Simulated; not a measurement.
# IrW3: from a guess to a relaxed structure, part 2 of 2

The task: take a trial cell of IrW3 to zero force and stress.

DFT PBE, scalar-relativistic, plane waves, PAW. The steps go on from the part before.

## (4) Spin check on a coarse mesh

The input, input.yaml:

```yaml
crystal:
  lattice:
    - [3.9762699468, 0.0, 0.0]
    - [0.0, 3.9762699468, 0.0]
    - [0.0, 0.0, 3.9762699468]
  atoms:
    - { symbol: Ir, position: [0.0, 0.0, 0.0], spin: 1.0 }
    - { symbol: W, position: [0.0, 0.5, 0.5] }
    - { symbol: W, position: [0.5, 0.0, 0.5] }
    - { symbol: W, position: [0.5, 0.5, 0.0] }
basis:
  ecutwfc: 420
kpoints:
  mp_grid: { grid: [4, 4, 4] }
hamiltonian:
  xc: pbe
scf:
  occupations: { method: gaussian, width: 0.1 }
  lower_state_search: "off"
output:
  forces: true
  stress: true
  eigenvalues: true
  populations: true
magnetization:
  spin_polarized: true
```

Launch:

```sh
dft run input.yaml --threads 1 --pin off --max-ram 2560MiB --backend cpu --events-out ev --progress --plain --runs-dir out
```

Output (excerpt; [...] marks lines left out):

```text
[...]
SCF converged after 14 iterations
Magnetization: -0.0000 μB (29.5000 up, 29.5000 down)
Absolute magnetization: 0.0000 μB (∫|ρ↑−ρ↓|, with the PAW one-centre terms)
Spin contamination: 0.0000 ħ² per cell (⟨S²⟩ above its minimum at these occupations)
Per-site moments (μB) at R_I (Å): [(-8.220871110806565e-6, 1.159804570324353), (-1.0418112087790576e-6, 1.159804570324353), (-1.041811208795596e-6, 1.159804570324353), (-1.0418112089021542e-6, 1.159804570324353)]
Free energy (F): -43089.658301 eV
[...]
E sigma→0 (E₀):  -43089.647420 eV
Entropy (-TS):   -0.021764 eV (-5.441 meV/atom)
Fermi energy:    22.466107 eV
[...]
--- Forces (eV/Å), atoms counted from 1 ---
  atom   1  Ir    -0.00000000     0.00000000    -0.00000000
  atom   2  W      0.00000000    -0.00000000    -0.00000000
  atom   3  W      0.00000000    -0.00000000     0.00000000
  atom   4  W      0.00000000     0.00000000    -0.00000000
[...]
--- Stress (GPa, compression-positive) ---
       -0.060347       0.000000       0.000000
       -0.000000      -0.060347       0.000000
        0.000000       0.000000      -0.060347
  P = ⅓ Tr σ = -0.0603 GPa (-0.603 kbar)
--- Band table (eV; the first three rows and the last of 20) ---
[...]
--- Löwdin populations: 4 sites ---
  site symbol       q [e]    m [muB]
     0     Ir     16.7360    -0.0000
     1      W     13.9037    -0.0000
     2      W     13.9037    -0.0000
     3      W     13.9037    -0.0000
  spilling = 0.009372 (of n_electrons = 59.000000)
```

It took 14 s on 1 thread of Intel Xeon at 2.50GHz (Skylake/Cascade Lake), shared host; peak memory 0.36 GiB.

By site:

| atom | Löwdin electrons |
| --- | --- |
| Ir1 | 16.74 |
| W2 | 13.90 |
| W3 | 13.90 |
| W4 | 13.90 |

The Löwdin counts miss 0.55 of the 59 electrons, which the atomic orbitals do not span, so they are no charges.

The same cell is solved with trial moments on Ir. The largest site moment that stays is 0.00 μB and the cell's total 0.00 μB. The workflow keeps spin only above 0.25 μB on a site, so the next run goes without spin.

## (5) Full relaxation

The end of the coarse run is made exact in the group found at a tolerance of 0.06 Å and reduced to its primitive cell.

The input, input.yaml:

```yaml
crystal:
  lattice:
    - [3.9762699468, 0.0, 0.0]
    - [0.0, 3.9762699468, 0.0]
    - [0.0, 0.0, 3.9762699468]
  atoms:
    - { symbol: Ir, position: [0.0, 0.0, 0.0] }
    - { symbol: W, position: [0.0, 0.5, 0.5] }
    - { symbol: W, position: [0.5, 0.0, 0.5] }
    - { symbol: W, position: [0.5, 0.5, 0.0] }
basis:
  ecutwfc: 420
kpoints:
  mp_grid: { grid: [12, 12, 12] }
hamiltonian:
  xc: pbe
scf:
  occupations: { method: gaussian, width: 0.1 }
output:
  forces: true
  stress: true
  eigenvalues: true
relax:
  adjacent_minimum: "off"
  f_tol: 0.01
  max_steps: 80
  cell: { stress_tol: 0.05 }
```

Launch:

```sh
dft run input.yaml --threads 1 --pin off --max-ram 2560MiB --backend cpu --events-out ev --progress --plain --runs-dir out
```

Output (excerpt; [...] marks lines left out):

```text
Warning: RAYON_NUM_THREADS=1 ignored (pool sized by the plan → 1); use --threads N
[...]
[... 4 set-up lines as earlier in the session ...]
[...]
Crystal: 4 atoms, lattice volume = 62.868 Å³
Basis set: ecut = 420 eV, 1237 PW (Γ), exchange–correlation on 54×54×54 points (8 copies of the dense FFT grid, shifted against one another)
Bands: 36, of which v1, the nominal top of the filled ones, is band 30 counted from 1 (29 counted from 0)
[... 1 set-up line as earlier in the session ...]
Space group: Pm-3m (ITA 221), of the structure as read, at distance tolerance 4.0e-5 Å
k-points: 84 of 1728
[...]
SCF iter   1: F=—  HF=-43089.626906 eV  |F-HF|=—  |Δ(HF+E_count)|=         —  Δρ=8.63e-3  dr2=8.63e-2  ethr=1.77e-3  ⟨swp⟩=4.9  Hψ=10131  notcnv=0
[...]
--- Stress (GPa, compression-positive) ---
       -0.002025       0.000000      -0.000000
        0.000000      -0.002025      -0.000000
       -0.000000      -0.000000      -0.002025
  P = ⅓ Tr σ = -0.0020 GPa (-0.020 kbar)
--- Band table (eV; the first three rows and the last of 84) ---
[...]
--- Relaxed structure (3 steps of the walk, 2 accepted, 1 SCFs on fresh bases) ---
  F+E_penalty+E_count = -43089.61823220 eV   max|allowed force component| = 1.394e-29 eV/Å   (the final SCF, on the basis selected at the relaxed cell)
  cell:  # Å, volume = 62.9346 Å³
    - [3.9776793245074065, 1.6049416203226965e-35, -3.209883240645393e-35]
    - [1.6049416203226965e-35, 3.9776793245074065, -2.0061770254033706e-36]
    - [-3.209883240645393e-35, -2.0061770254033706e-36, 3.9776793245074065]
  atoms:
    - { symbol: Ir, position: [-1.7207779525488477e-48, 1.1189537884152276e-48, -2.86796325424808e-49] }
    - { symbol: W, position: [-3.097066107819332e-48, 0.5, 0.5] }
    - { symbol: W, position: [0.5, 1.692570014614478e-48, 0.5] }
    - { symbol: W, position: [0.5, 0.5, 1.7239332380094662e-49] }
```

It took 87 s on 1 thread of Intel Xeon at 2.50GHz (Skylake/Cascade Lake), shared host; peak memory 0.46 GiB.

Relaxation path:

| step | energy from step 1 (eV/cell) | largest force component (eV/Å) | pressure (GPa) | volume (Å³) |
| --- | --- | --- | --- | --- |
| 1 | 0.0000 | 0.0000 | 0.33 | 62.87 |
| 2 | 0.0007 | 0.0000 | -0.99 | 63.14 |
| 3 | 0.0000 | 0.0000 | 0.00 | 62.93 |
| 4 | -0.0001 | 0.0000 | 0.00 | 62.93 |

Step 1 is the start. Step 4 repeats the geometry before it on a plane-wave basis chosen anew for that cell, so its energy need not be comparable with the rows above. Step 2 was tried and not accepted.

|  | before | after | change |
| --- | --- | --- | --- |
| a (Å) | 3.976 | 3.978 | 0.0 % |
| b (Å) | 3.976 | 3.978 | 0.0 % |
| c (Å) | 3.976 | 3.978 | 0.0 % |
| volume (Å³/atom) | 15.72 | 15.73 | +0.1 % |
| shortest distance (Å) | 2.812 | 2.813 | 0.0 % |
| space group (0.01 Å) | Pm-3m | Pm-3m | same |

The run keeps the 48 symmetry operations of the start, so it could not have lowered the symmetry.

## (6) Summary of results

What follows sums up all 2 parts. Changes of volume or cell count from the first structure of part 1.

```
                              quantity                                                                      value
symmetry at the end (tolerance 0.05 Å)                                                space group Pm-3m (No. 221)
                     conventional cell  a = 3.978 Å, b = 3.978 Å, c = 3.978 Å, α = 90.00°, β = 90.00°, γ = 90.00°
                                volume                                                              15.73 Å³/atom
              energy over the elements                                                              +0.04 eV/atom
                       gap on the mesh                                                               none (metal)
```

The space group Pm-3m (No. 221) is kept, and the volume per atom shrinks by 9.6 % from the first guess. The formation energy of this structure is too near zero to say whether it is bound against the elements. No finished test with a distortion of lower symmetry is shown, so the end may be a saddle point. The runs treat Ir, W without spin-orbit coupling. Other magnetic orders were not searched.
